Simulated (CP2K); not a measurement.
# AlSbH3ClO (SMILES [OH][AlH][SbH][Cl]): PM6

Aim: the vertical electron affinity of AlSbH3ClO at PM6, from 2 runs. 

The calculation is run with CP2K 2026.2.

5 further runs of the same task are left out: 3 that didn't finish, 2 set aside as unsound or not needed.

## 1. The molecule

AlSbH3ClO has 7 atoms, charge 0, and is taken as a singlet. SMILES: `[OH][AlH][SbH][Cl]`. Geometry: a GFN2-xTB relaxation, a rough one for these elements and not checked as a minimum. This is one conformer, not always the lowest.

Bond lengths: O1–Al2 1.636 Å, Al2–Sb3 2.643 Å, Sb3–Cl4 2.363 Å, O1–H5 0.949 Å, Al2–H6 1.545 Å, Sb3–H7 1.741 Å. Angles: O1–Al2–Sb3 118.1°, Al2–Sb3–Cl4 85.6°, O1–Al2–H6 119.8°, Sb3–Al2–H6 121.6°, Al2–O1–H5 176.7°, Al2–Sb3–H7 81.1°, Cl4–Sb3–H7 91.4°.

## 2. Energy and gradient at PM6

File gas.inp:

```
&GLOBAL
  PROJECT gas
  RUN_TYPE ENERGY_FORCE
  PRINT_LEVEL MEDIUM
&END GLOBAL

&FORCE_EVAL
  METHOD Quickstep
  &DFT
    CHARGE 0
    MULTIPLICITY 1
    &QS
      METHOD PM6
      EPS_DEFAULT 1.0E-10
      &SE
        &COULOMB
          CUTOFF [angstrom] 50
          RC_RANGE [angstrom] 0
        &END COULOMB
        &EXCHANGE
          CUTOFF [angstrom] 50
          RC_RANGE [angstrom] 0
        &END EXCHANGE
      &END SE
    &END QS
    &POISSON
      PERIODIC NONE
      POISSON_SOLVER ANALYTIC
    &END POISSON
    &SCF
      SCF_GUESS ATOMIC
      EPS_SCF 1.0E-06
      MAX_SCF 100
      ADDED_MOS 8
      &DIAGONALIZATION
        ALGORITHM STANDARD
      &END DIAGONALIZATION
      &MIXING
        METHOD DIRECT_P_MIXING
        ALPHA 0.4
      &END MIXING
    &END SCF
    &PRINT
      &MOMENTS
        PERIODIC F
        REFERENCE COM
        MAX_MOMENT 1
      &END MOMENTS
      &MO ON
        ENERGIES T
        OCCUPATION_NUMBERS T
        NDIGITS 6
        &EACH
          QS_SCF 0
        &END EACH
        ADD_LAST NUMERIC
      &END MO
      &HIRSHFELD OFF
      &END HIRSHFELD
    &END PRINT
  &END DFT
  &SUBSYS
    &CELL
      ABC [angstrom] 14 13.9 12.8
      PERIODIC NONE
    &END CELL
    &COORD
      O     -1.236370     1.111930    -0.536920
      Al    -0.118900     0.727970     0.594780
      Sb     0.573430    -1.809360     0.851960
      Cl    -0.103350    -2.033480    -1.400630
      H     -1.852910     1.310910    -1.230800
      H      0.623560     1.850700     1.352370
      H      2.114530    -1.158670     0.369240
    &END COORD
    &TOPOLOGY
      &CENTER_COORDINATES
      &END CENTER_COORDINATES
    &END TOPOLOGY
  &END SUBSYS
  &PRINT
    &FORCES ON
    &END FORCES
  &END PRINT
&END FORCE_EVAL
```

Run with:

```sh
$ OMP_NUM_THREADS=1 cp2k.psmp gas.inp > gas.out
```

The log of the run:

```text
CP2K| version string:                                       CP2K version 2026.2
[...]
 GLOBAL| Method name                                                        CP2K
[...]
 GLOBAL| Run type                                                   ENERGY_FORCE
[...]
                             - Atoms:                                          7
[...]
                             - Spherical basis functions:                     34
[...]
 Number of electrons:                                                         24
[...]
     1 P_Mix/Diag. 0.40E+00    0.0     0.91188899       -24.0142376544 -2.40E+01
[...]
    18 DIIS/Diag.  0.12E-06    0.0     0.00000042       -28.0697786519 -1.79E-12
  *** SCF run converged in    18 steps ***
  Core-core repulsion energy [eV]:                           1062.70964090302505
  Core Hamiltonian energy [eV]:                             -1268.23301653422027
  Two-electron integral energy [eV]:                        -1116.58829206994506
  Electronic energy [eV]:                                   -1826.52716256919302
  Total energy [eV]:                                         -763.81752166616775
  Atomic reference energy [eV]:                               762.16374644595612
  Heat of formation [kcal/mol]:                               -38.13696559048456
[...]
 SE_DIPOLE| Moment [Debye]         -1.07588974      -1.12346709      -2.38891134
 SE_DIPOLE| Derivative [a.u.]       0.00000000       0.00000000       0.00000000
 ENERGY| Total FORCE_EVAL ( QS ) energy [hartree]            -28.069778651927628
 FORCES| Atomic forces [hartree/bohr]
 FORCES|   Atom     x               y               z               |f|
 FORCES|      1 -5.80288507E-02  2.29718114E-02 -5.50063163E-02   8.31910240E-02
 FORCES|      2  3.35403275E-02 -4.33875775E-02  3.25459609E-02   6.37704871E-02
 FORCES|      3  2.32684350E-03  2.95521412E-02  2.80185203E-03   2.97757221E-02
 FORCES|      4 -4.18231809E-03 -5.56718836E-03 -1.27363235E-02   1.45154851E-02
 FORCES|      5  2.31350722E-02 -8.26907431E-03  2.34450309E-02   3.39599562E-02
 FORCES|      6  2.42744474E-03  1.43776232E-02  5.70203706E-03   1.56563650E-02
 FORCES|      7  7.81480849E-04 -9.67773565E-03  3.24775892E-03   1.02380280E-02
 FORCES| Sum    -1.94289029E-16 -7.80625564E-16 -5.96744876E-16
 FORCES| Total atomic force                                       1.00161317E-15
[...]
```

It took 0.9 s on 1 thread of Intel Xeon Platinum 8488C (Sapphire Rapids), shared host; peak memory 0.19 GiB.

## 3. The doublet anion at the same level

File molecule.inp:

```
&GLOBAL
    PROJECT molecule
    RUN_TYPE ENERGY_FORCE
    PRINT_LEVEL MEDIUM
&END

&FORCE_EVAL
    METHOD QS
    &DFT
        CHARGE -1
        MULTIPLICITY 2
        LSD T
        &QS
            METHOD PM6
            EPS_DEFAULT 1.0E-10
            &SE
                &COULOMB
                    CUTOFF [angstrom] 50
                    RC_RANGE [angstrom] 0
                &END
                &EXCHANGE
                    CUTOFF [angstrom] 50
                    RC_RANGE [angstrom] 0
                &END
            &END
        &END
        &POISSON
            PERIODIC NONE
            POISSON_SOLVER ANALYTIC
        &END
        &SCF
            SCF_GUESS ATOMIC
            EPS_SCF 1.0E-06
            MAX_SCF 40
            &OT
                MINIMIZER DIIS
                PRECONDITIONER FULL_SINGLE_INVERSE
            &END
            &OUTER_SCF
                EPS_SCF 1.0E-06
                MAX_SCF 5
            &END
        &END
        &PRINT
            &MOMENTS
                PERIODIC F
                REFERENCE COM
                MAX_MOMENT 1
            &END
            &MO_CUBES
                NLUMO 1
                NHOMO -1
                WRITE_CUBE F
            &END
            &HIRSHFELD OFF
            &END
        &END
    &END
    &SUBSYS
        &CELL
            ABC 14 13.9 12.8
            PERIODIC NONE
        &END
        &COORD
            O     -1.236370     1.111930    -0.536920
            Al    -0.118900     0.727970     0.594780
            Sb     0.573430    -1.809360     0.851960
            Cl    -0.103350    -2.033480    -1.400630
            H     -1.852910     1.310910    -1.230800
            H      0.623560     1.850700     1.352370
            H      2.114530    -1.158670     0.369240
        &END
        &TOPOLOGY
            &CENTER_COORDINATES
            &END
        &END
    &END
    &PRINT
        &FORCES ON
        &END
    &END
&END
```

Run with:

```sh
$ OMP_NUM_THREADS=1 cp2k.psmp -i molecule.inp > molecule.out 2>&1
```

The log of the run:

```text
CP2K| version string:                                       CP2K version 2026.2
[...]
 GLOBAL| Method name                                                        CP2K
[...]
 GLOBAL| Run type                                                   ENERGY_FORCE
[...]
                             - Atoms:                                          7
[...]
                             - Spherical basis functions:                     34
[...]
 Number of electrons:                                                         13
[...]
     1 OT DIIS     0.80E-01    0.0     0.11725271       -24.2413735590 -2.42E+01
[...]
    12 OT DIIS     0.80E-01    0.0     0.00000093       -28.0848089402 -1.64E-09
  *** SCF run converged in    12 steps ***
  Core-core repulsion energy [eV]:                           1062.70964090302505
  Core Hamiltonian energy [eV]:                             -1299.88732815358549
  Two-electron integral energy [eV]:                        -1054.09765871965919
  Electronic energy [eV]:                                   -1826.93615751341508
  Total energy [eV]:                                         -764.22651661039015
  Atomic reference energy [eV]:                               762.16374644595612
  Heat of formation [kcal/mol]:                               -47.56861381199846
[...]
 SE_DIPOLE| Moment [Debye]         -0.97988150      -0.79228125      -4.07252511
 SE_DIPOLE| Derivative [a.u.]       0.00000000       0.00000000       0.00000000
 *** WARNING in qs_scf_post_se.F:140 :: Printing of MO cube files not ***
 *** implemented for Semi-Empirical method.                           ***
 ENERGY| Total FORCE_EVAL ( QS ) energy [hartree]            -28.084808940410888
 FORCES| Atomic forces [hartree/bohr]
 FORCES|   Atom     x               y               z               |f|
 FORCES|      1 -7.92062373E-02  3.89139188E-02 -7.19056369E-02   1.13834712E-01
 FORCES|      2  4.88890310E-02 -7.33426629E-02  4.11438827E-02   9.72733398E-02
 FORCES|      3  6.42384476E-03  3.19792232E-02  3.60933669E-02   4.86484084E-02
 FORCES|      4 -1.17027553E-02 -6.57071764E-03 -4.14610014E-02   4.35791630E-02
 FORCES|      5  2.81994058E-02 -9.50897256E-03  2.79611828E-02   4.08344804E-02
 FORCES|      6  3.07743269E-03  2.62072397E-02  6.66265505E-03   2.72154547E-02
 FORCES|      7  4.31927828E-03 -7.67802861E-03  1.50555087E-03   8.93727988E-03
 FORCES| Sum    -1.38777878E-16 -4.78783679E-16 -2.22044605E-16
 FORCES| Total atomic force                                       5.45707722E-16
[...]
```

Run time: 2.2 s. Hardware: 1 thread of Intel Xeon Platinum 8488C (Sapphire Rapids), shared host; peak memory 0.18 GiB.

## 4. Results

At PM6:

| quantity | value |
| --- | --- |
| singlet AlSbH3ClO: total energy | -28.06978 Eh |
| singlet AlSbH3ClO: dipole moment | 2.85 D |
| singlet AlSbH3ClO: HOMO energy | -9.32 eV |
| singlet AlSbH3ClO: LUMO energy | 0.32 eV |
| singlet AlSbH3ClO: HOMO–LUMO gap | 9.65 eV |
| singlet AlSbH3ClO: heat of formation at this unrelaxed shape | -38.1 kcal/mol |
| singlet AlSbH3ClO: largest force on an atom | 4.278 eV/Å |
| doublet anion: total energy | -28.08481 Eh |
| doublet anion: heat of formation at this unrelaxed shape | -47.6 kcal/mol |
| doublet anion: largest force on an atom | 5.854 eV/Å |
| vertical electron affinity (to the doublet anion) | 0.409 eV |

**Reading.** At fixed nuclei the extra electron is bound by 0.41 eV (39.5 kJ/mol). The largest force (singlet AlSbH3ClO) is 4.28 eV/Å: the shape isn't a stationary point for this species at this level. A minimal valence basis can't be trusted even for the sign of an electron affinity.
